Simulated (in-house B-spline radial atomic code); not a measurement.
# Cn⁴²⁺: excited configurations

Wanted: excitation energies of Cn⁴²⁺ as differences of total energies (ΔSCF).

Method: Dirac-Hartree-Fock, average of configuration, Fermi nucleus, basis-set limit. Code: in-house B-spline radial atomic code version 1.

### Step 1. The atom as given

- element: copernicium (Z = 112)
- charge: +42
- electrons: 70
- configuration: [Xe] 4f14 5d2
- Hamiltonian: Dirac-Coulomb
- nucleus: Fermi, rms radius 6.072 fm

The outer shells:

[Xe] 4f14 5d2
```
[Xe] core
4f [↑↓][↑↓][↑↓][↑↓][↑↓][↑↓][↑↓]
5d [↑ ][↑ ][  ][  ][  ]
```

The boxes draw the filling by Hund's rule, which heavy ions in jj coupling don't follow; these runs average over all states of the configuration.

The configuration is taken from the isoelectronic series, and need not be the lowest at this charge.

Settings, as recorded:

```ini
Z = 112
electrons = 70.0
configuration = [Xe] 4f14 5d2
hamiltonian = dirac
method = hf
spin_polarised = False
nucleus = fermi
rms_radius = 6.071585889341805
mass_number = 285
atomic_mass = 285.177227
speed_of_light = 137.035999084
```

From the earlier run of the reference: total energy -46426.670353 hartree. Levels, eight at most:

| orbital | occupation | energy (eV) | <r> (bohr) |
| --- | --- | --- | --- |
| 4d5/2 | 6 | -2983.26 | 0.2656 |
| 4f5/2 | 6 | -2483.63 | 0.2435 |
| 4f7/2 | 8 | -2445.91 | 0.2484 |
| 5s1/2 | 2 | -2137.39 | 0.4320 |
| 5p1/2 | 2 | -2014.70 | 0.4349 |
| 5p3/2 | 4 | -1754.05 | 0.4965 |
| 5d3/2 | 0.8 | -1582.12 | 0.5053 |
| 5d5/2 | 1.2 | -1540.16 | 0.5209 |

### Step 2. Run with [Kr] 4d10 4f14 5s2 5p5 5d2 6d1

Changes to the settings of step 1:

```diff
@@ -2,3 +2,3 @@
 electrons = 70.0
-configuration = [Xe] 4f14 5d2
+configuration = [Kr] 4d10 4f14 5s2 5p5 5d2 6d1
 hamiltonian = dirac
```

From the run's result record (rounded, not every field):

```text
{
  "status": "converged",
  "scf [iteration, energy, orbital gradient]": [
    [1, -46099.8436302, 11.5],
    [2, -46364.8106297, 3.38],
    [3, -46391.1552059, 1.18],
    [4, -46394.4491259, 0.411],
    [5, -46394.8436683, 0.126],
    [6, -46394.8909972, 0.00227],
    [7, -46394.8910077, 0.000114],
    [8, -46394.8910077, 6.35e-06],
    [9, -46394.8910077, 1.35e-07]
  ],
  "energy [hartree]": {"total": -46394.8910077, "kinetic": 66496.8703311, "nuclear": -124647.285293, "coulomb": 12364.0895228, "exact_exchange": -608.565568075},
  "breit [hartree]": {"gaunt": 88.0099, "retardation": -8.860071, "frequency_dependence": -2.552852},
  "qed [hartree]": {"uehling": -30.97455, "wichmann_kroll": 1.957114},
  "recoil [hartree]": 0.04358897,
  "orbitals [hartree, bohr; first row names the columns]": [
    ["name", "occ", "eps", "<r>"],
    ["1s1/2", 2.0, -7127.638, 0.0098229],
    ["2s1/2", 2.0, -1501.4595, 0.04026],
    ["2p1/2", 2.0, -1462.3607, 0.031267],
    ["2p3/2", 4.0, -1063.6303, 0.044616],
    ["3s1/2", 2.0, -446.45815, 0.10658],
    ["3p1/2", 2.0, -427.72344, 0.098579],
    ["3p3/2", 4.0, -330.35701, 0.12214],
    ["3d3/2", 4.0, -301.50851, 0.10422],
    ["3d5/2", 6.0, -284.9332, 0.11063],
    ["4s1/2", 2.0, -166.96067, 0.22751],
    ["4p1/2", 2.0, -157.79073, 0.22313],
    ["4p3/2", 4.0, -129.2748, 0.26392],
    ["4d3/2", 4.0, -115.07418, 0.25459],
    ["4d5/2", 6.0, -110.38004, 0.26533],
    ["4f5/2", 6.0, -92.034384, 0.24318],
    ["4f7/2", 8.0, -90.646712, 0.24813],
    ["5s1/2", 2.0, -78.986724, 0.43083],
    ["5p1/2", 1.6667, -74.588677, 0.43353],
    ["5p3/2", 3.3333, -64.954133, 0.49446],
    ["5d3/2", 0.8, -58.586173, 0.50216],
    ["5d5/2", 1.2, -57.024927, 0.51738],
    ["6d3/2", 0.4, -36.290046, 0.83732],
    ["6d5/2", 0.6, -35.548881, 0.85594]
  ],
  "sum_r [bohr^k]": {"-1": 1113.813, "1": 15.43565, "2": 5.642968},
  "energy_minus_base [hartree]": 31.7793451
}
```

It took 1.8 s on 1 thread, shared host.

energy_minus_base is the energy less that of the reference run.

### Step 3. Run with [Xe] 4f13 5d2 6f1

Changes to the settings of step 2:

```diff
@@ -2,3 +2,3 @@
 electrons = 70.0
-configuration = [Kr] 4d10 4f14 5s2 5p5 5d2 6d1
+configuration = [Xe] 4f13 5d2 6f1
 hamiltonian = dirac
```

Result record:

```text
{
  "status": "converged",
  "scf [iteration, energy, orbital gradient]": [
    [1, -46077.4467557, 9.84],
    [2, -46338.8743647, 2.89],
    [3, -46364.4564636, 1.03],
    [4, -46367.7030721, 0.362],
    [5, -46368.0951265, 0.109],
    [6, -46368.1420793, 0.00223],
    [7, -46368.1420894, 0.000146],
    [8, -46368.1420895, 6.88e-06],
    [9, -46368.1420895, 7.59e-08]
  ],
  "energy [hartree]": {"total": -46368.1420895, "kinetic": 66490.1772776, "nuclear": -124540.752246, "coulomb": 12287.8963317, "exact_exchange": -605.463452254},
  "breit [hartree]": {"gaunt": 88.07253, "retardation": -8.87056, "frequency_dependence": -2.560741},
  "qed [hartree]": {"uehling": -30.98313, "wichmann_kroll": 1.957753},
  "recoil [hartree]": 0.04358225,
  "orbitals [hartree, bohr; first row names the columns]": [
    ["name", "occ", "eps", "<r>"],
    ["1s1/2", 2.0, -7128.7003, 0.0098231],
    ["2s1/2", 2.0, -1502.7546, 0.040263],
    ["2p1/2", 2.0, -1463.6128, 0.031269],
    ["2p3/2", 4.0, -1064.954, 0.04462],
    ["3s1/2", 2.0, -447.89359, 0.10657],
    ["3p1/2", 2.0, -429.15586, 0.098565],
    ["3p3/2", 4.0, -331.76897, 0.1221],
    ["3d3/2", 4.0, -302.91091, 0.10419],
    ["3d5/2", 6.0, -286.33566, 0.11059],
    ["4s1/2", 2.0, -168.05883, 0.22708],
    ["4p1/2", 2.0, -158.897, 0.22249],
    ["4p3/2", 4.0, -130.22146, 0.26286],
    ["4d3/2", 4.0, -116.00733, 0.25379],
    ["4d5/2", 6.0, -111.27421, 0.26442],
    ["5s1/2", 2.0, -79.599984, 0.42937],
    ["5p1/2", 2.0, -75.079287, 0.43199],
    ["5p3/2", 4.0, -65.327381, 0.49275],
    ["4f5/2", 5.5714, -93.107816, 0.24189],
    ["4f7/2", 7.4286, -91.703795, 0.24676],
    ["5d3/2", 0.8, -58.993395, 0.50074],
    ["5d5/2", 1.2, -57.415709, 0.51611],
    ["6f5/2", 0.42857, -31.845004, 0.88233],
    ["6f7/2", 0.57143, -31.626015, 0.88928]
  ],
  "sum_r [bohr^k]": {"-1": 1112.862, "1": 15.65311, "2": 5.873573},
  "energy_minus_base [hartree]": 58.5282633
}
```

Wall time 1.8 s (1 thread, shared host).

### Step 4. Run with [Kr] 4d10 4f14 5s2 5p5 5d2 5g1

Changes to the settings of step 3:

```diff
@@ -2,3 +2,3 @@
 electrons = 70.0
-configuration = [Xe] 4f13 5d2 6f1
+configuration = [Kr] 4d10 4f14 5s2 5p5 5d2 5g1
 hamiltonian = dirac
```

Result record:

```text
{
  "status": "converged",
  "scf [iteration, energy, orbital gradient]": [
    [1, -46103.27427, 11.5],
    [2, -46367.5589796, 3.41],
    [3, -46395.7598581, 1.18],
    [4, -46399.1895694, 0.405],
    [5, -46399.5860348, 0.126],
    [6, -46399.636018, 0.00235],
    [7, -46399.6360337, 0.000133],
    [8, -46399.6360337, 6e-06],
    [9, -46399.6360337, 9.8e-08]
  ],
  "energy [hartree]": {"total": -46399.6360337, "kinetic": 66499.8467939, "nuclear": -124690.467593, "coulomb": 12399.9320839, "exact_exchange": -608.947318148},
  "breit [hartree]": {"gaunt": 87.98114, "retardation": -8.856009, "frequency_dependence": -2.552443},
  "qed [hartree]": {"uehling": -30.97444, "wichmann_kroll": 1.957107},
  "recoil [hartree]": 0.04356965,
  "orbitals [hartree, bohr; first row names the columns]": [
    ["name", "occ", "eps", "<r>"],
    ["1s1/2", 2.0, -7127.2508, 0.0098229],
    ["2s1/2", 2.0, -1501.0464, 0.04026],
    ["2p1/2", 2.0, -1461.9562, 0.031266],
    ["2p3/2", 4.0, -1063.2102, 0.044615],
    ["3s1/2", 2.0, -445.96082, 0.10657],
    ["3p1/2", 2.0, -427.23522, 0.098568],
    ["3p3/2", 4.0, -329.8433, 0.12213],
    ["3d3/2", 4.0, -301.01362, 0.10421],
    ["3d5/2", 6.0, -284.43098, 0.11061],
    ["4s1/2", 2.0, -166.37985, 0.22751],
    ["4p1/2", 2.0, -157.21273, 0.22312],
    ["4p3/2", 4.0, -128.69664, 0.26395],
    ["4d3/2", 4.0, -114.49945, 0.25464],
    ["4d5/2", 6.0, -109.80592, 0.26541],
    ["4f5/2", 6.0, -91.470652, 0.24326],
    ["4f7/2", 8.0, -90.082339, 0.24823],
    ["5s1/2", 2.0, -78.488041, 0.43159],
    ["5p1/2", 1.6667, -74.095504, 0.43442],
    ["5p3/2", 3.3333, -64.520625, 0.49579],
    ["5d3/2", 0.8, -58.162529, 0.50517],
    ["5d5/2", 1.2, -56.615073, 0.52062],
    ["5g7/2", 0.44444, -40.644407, 0.53501],
    ["5g9/2", 0.55556, -40.572925, 0.53732]
  ],
  "sum_r [bohr^k]": {"-1": 1114.198, "1": 15.13899, "2": 5.176104},
  "energy_minus_base [hartree]": 27.0343191
}
```

It took 2 s on 1 thread, shared host.

### Step 5. Configuration [Xe] 4f13 5d2 8d1

Changes to the settings of step 4:

```diff
@@ -2,3 +2,3 @@
 electrons = 70.0
-configuration = [Kr] 4d10 4f14 5s2 5p5 5d2 5g1
+configuration = [Xe] 4f13 5d2 8d1
 hamiltonian = dirac
```

Result record:

```text
{
  "status": "converged",
  "scf [iteration, energy, orbital gradient]": [
    [1, -46061.9565678, 9.85],
    [2, -46327.5519479, 2.83],
    [3, -46351.2596025, 1.03],
    [4, -46354.3363118, 0.366],
    [5, -46354.7278934, 0.105],
    [6, -46354.7700379, 0.00212],
    [7, -46354.7700458, 0.000152],
    [8, -46354.7700459, 7.48e-06],
    [9, -46354.7700459, 1.13e-07]
  ],
  "energy [hartree]": {"total": -46354.7700459, "kinetic": 66477.6443746, "nuclear": -124474.677375, "coulomb": 12247.5196839, "exact_exchange": -605.256729134},
  "breit [hartree]": {"gaunt": 88.0745, "retardation": -8.870418, "frequency_dependence": -2.56108},
  "qed [hartree]": {"uehling": -30.98352, "wichmann_kroll": 1.957778},
  "recoil [hartree]": 0.04357632,
  "orbitals [hartree, bohr; first row names the columns]": [
    ["name", "occ", "eps", "<r>"],
    ["1s1/2", 2.0, -7129.2943, 0.0098231],
    ["2s1/2", 2.0, -1503.3642, 0.040263],
    ["2p1/2", 2.0, -1464.2179, 0.031269],
    ["2p3/2", 4.0, -1065.5666, 0.04462],
    ["3s1/2", 2.0, -448.5179, 0.10657],
    ["3p1/2", 2.0, -429.77952, 0.098564],
    ["3p3/2", 4.0, -332.38867, 0.1221],
    ["3d3/2", 4.0, -303.53241, 0.10419],
    ["3d5/2", 6.0, -286.95694, 0.11059],
    ["4s1/2", 2.0, -168.64568, 0.22704],
    ["4p1/2", 2.0, -159.48515, 0.22245],
    ["4p3/2", 4.0, -130.79432, 0.26279],
    ["4d3/2", 4.0, -116.5838, 0.2537],
    ["4d5/2", 6.0, -111.84705, 0.26431],
    ["5s1/2", 2.0, -80.115203, 0.42908],
    ["5p1/2", 2.0, -75.592602, 0.43167],
    ["5p3/2", 4.0, -65.820557, 0.49226],
    ["4f5/2", 5.5714, -93.687841, 0.24178],
    ["4f7/2", 7.4286, -92.282122, 0.24665],
    ["5d3/2", 0.8, -59.483837, 0.50003],
    ["5d5/2", 1.2, -57.901335, 0.51532],
    ["8d3/2", 0.4, -18.504356, 1.6839],
    ["8d5/2", 0.6, -18.238195, 1.7093]
  ],
  "sum_r [bohr^k]": {"-1": 1112.272, "1": 16.4583, "2": 8.205548},
  "energy_minus_base [hartree]": 71.9003069
}
```

It took 1.9 s on 1 thread, shared host.

### Step 6. Configuration [Kr] 4d9 4f14 5s2 5p6 5d2 9g1

Changes to the settings of step 5:

```diff
@@ -2,3 +2,3 @@
 electrons = 70.0
-configuration = [Xe] 4f13 5d2 8d1
+configuration = [Kr] 4d9 4f14 5s2 5p6 5d2 9g1
 hamiltonian = dirac
```

Result record:

```text
{
  "status": "converged",
  "scf [iteration, energy, orbital gradient]": [
    [1, -46027.5320844, 9.87],
    [2, -46298.5581957, 3.16],
    [3, -46323.8014949, 1.12],
    [4, -46327.0332138, 0.388],
    [5, -46327.4365945, 0.119],
    [6, -46327.4815713, 0.00218],
    [7, -46327.4815869, 0.000164],
    [8, -46327.4815869, 8.58e-06],
    [9, -46327.4815869, 1.09e-07]
  ],
  "energy [hartree]": {"total": -46327.4815869, "kinetic": 66444.3115539, "nuclear": -124403.232886, "coulomb": 12235.5939687, "exact_exchange": -604.154223969},
  "breit [hartree]": {"gaunt": 87.94981, "retardation": -8.850655, "frequency_dependence": -2.559412},
  "qed [hartree]": {"uehling": -30.98504, "wichmann_kroll": 1.95787},
  "recoil [hartree]": 0.04356733,
  "orbitals [hartree, bohr; first row names the columns]": [
    ["name", "occ", "eps", "<r>"],
    ["1s1/2", 2.0, -7129.9437, 0.0098231],
    ["2s1/2", 2.0, -1503.8776, 0.040259],
    ["2p1/2", 2.0, -1464.7775, 0.031266],
    ["2p3/2", 4.0, -1066.0387, 0.044612],
    ["3s1/2", 2.0, -448.63421, 0.10655],
    ["3p1/2", 2.0, -429.93116, 0.098538],
    ["3p3/2", 4.0, -332.48239, 0.12207],
    ["3d3/2", 4.0, -303.6744, 0.10426],
    ["3d5/2", 6.0, -287.07633, 0.11068],
    ["4s1/2", 2.0, -168.66293, 0.22708],
    ["4p1/2", 2.0, -159.47423, 0.22248],
    ["4p3/2", 4.0, -130.8117, 0.2629],
    ["4d3/2", 3.6, -116.73508, 0.25365],
    ["4d5/2", 5.4, -112.00724, 0.26425],
    ["4f5/2", 6.0, -93.695214, 0.24197],
    ["4f7/2", 8.0, -92.293569, 0.24685],
    ["5s1/2", 2.0, -80.259405, 0.4292],
    ["5p1/2", 2.0, -75.737262, 0.4318],
    ["5p3/2", 4.0, -65.970538, 0.49234],
    ["5d3/2", 0.8, -59.627256, 0.50032],
    ["5d5/2", 1.2, -58.044721, 0.51563],
    ["9g7/2", 0.44444, -12.125417, 2.4209],
    ["9g9/2", 0.55556, -12.109131, 2.4248]
  ],
  "sum_r [bohr^k]": {"-1": 1111.634, "1": 17.17152, "2": 11.6126},
  "energy_minus_base [hartree]": 99.1887659
}
```

It took 2.1 s on 1 thread, shared host.

### Step 7. The excitation energies

| net move | configuration | energy above the reference (eV) | largest <r> (bohr) |
| --- | --- | --- | --- |
| 5p → 5g | [Kr] 4d10 4f14 5s2 5p5 5d2 5g1 | 735.64 | 0.537 |
| 5p → 6d | [Kr] 4d10 4f14 5s2 5p5 5d2 6d1 | 864.76 | 0.856 |
| 4f → 6f | [Xe] 4f13 5d2 6f1 | 1592.64 | 0.889 |
| 4f → 8d | [Xe] 4f13 5d2 8d1 | 1956.51 | 1.71 |
| 4d → 9g | [Kr] 4d9 4f14 5s2 5p6 5d2 9g1 | 2699.06 | 2.42 |

Quantum defects of the promoted electron, δ = n − ζ/√(−2ε) with ζ = 43 and ε its orbital energy in hartree:

| promotion | δ |
| --- | --- |
| 5p → 6d | 0.921 |
| 4f → 6f | 0.601 |
| 4f → 8d | 0.901 |
| 4d → 9g | 0.265 |

At the bottom stands 5p → 5g (735.64 eV), at the top 4d → 9g (2699.06 eV). Koopmans' estimate of the ionisation threshold is 1540.16 eV; 3 configurations exceed it by over 2 % and could autoionise. Two partly filled shells share a symmetry and can mix in the average, which may lower the energy, for: 5p → 6d; 4f → 6f; 4f → 8d; 4d → 9g. These are averages over configurations, without correlation, not spectroscopic levels.
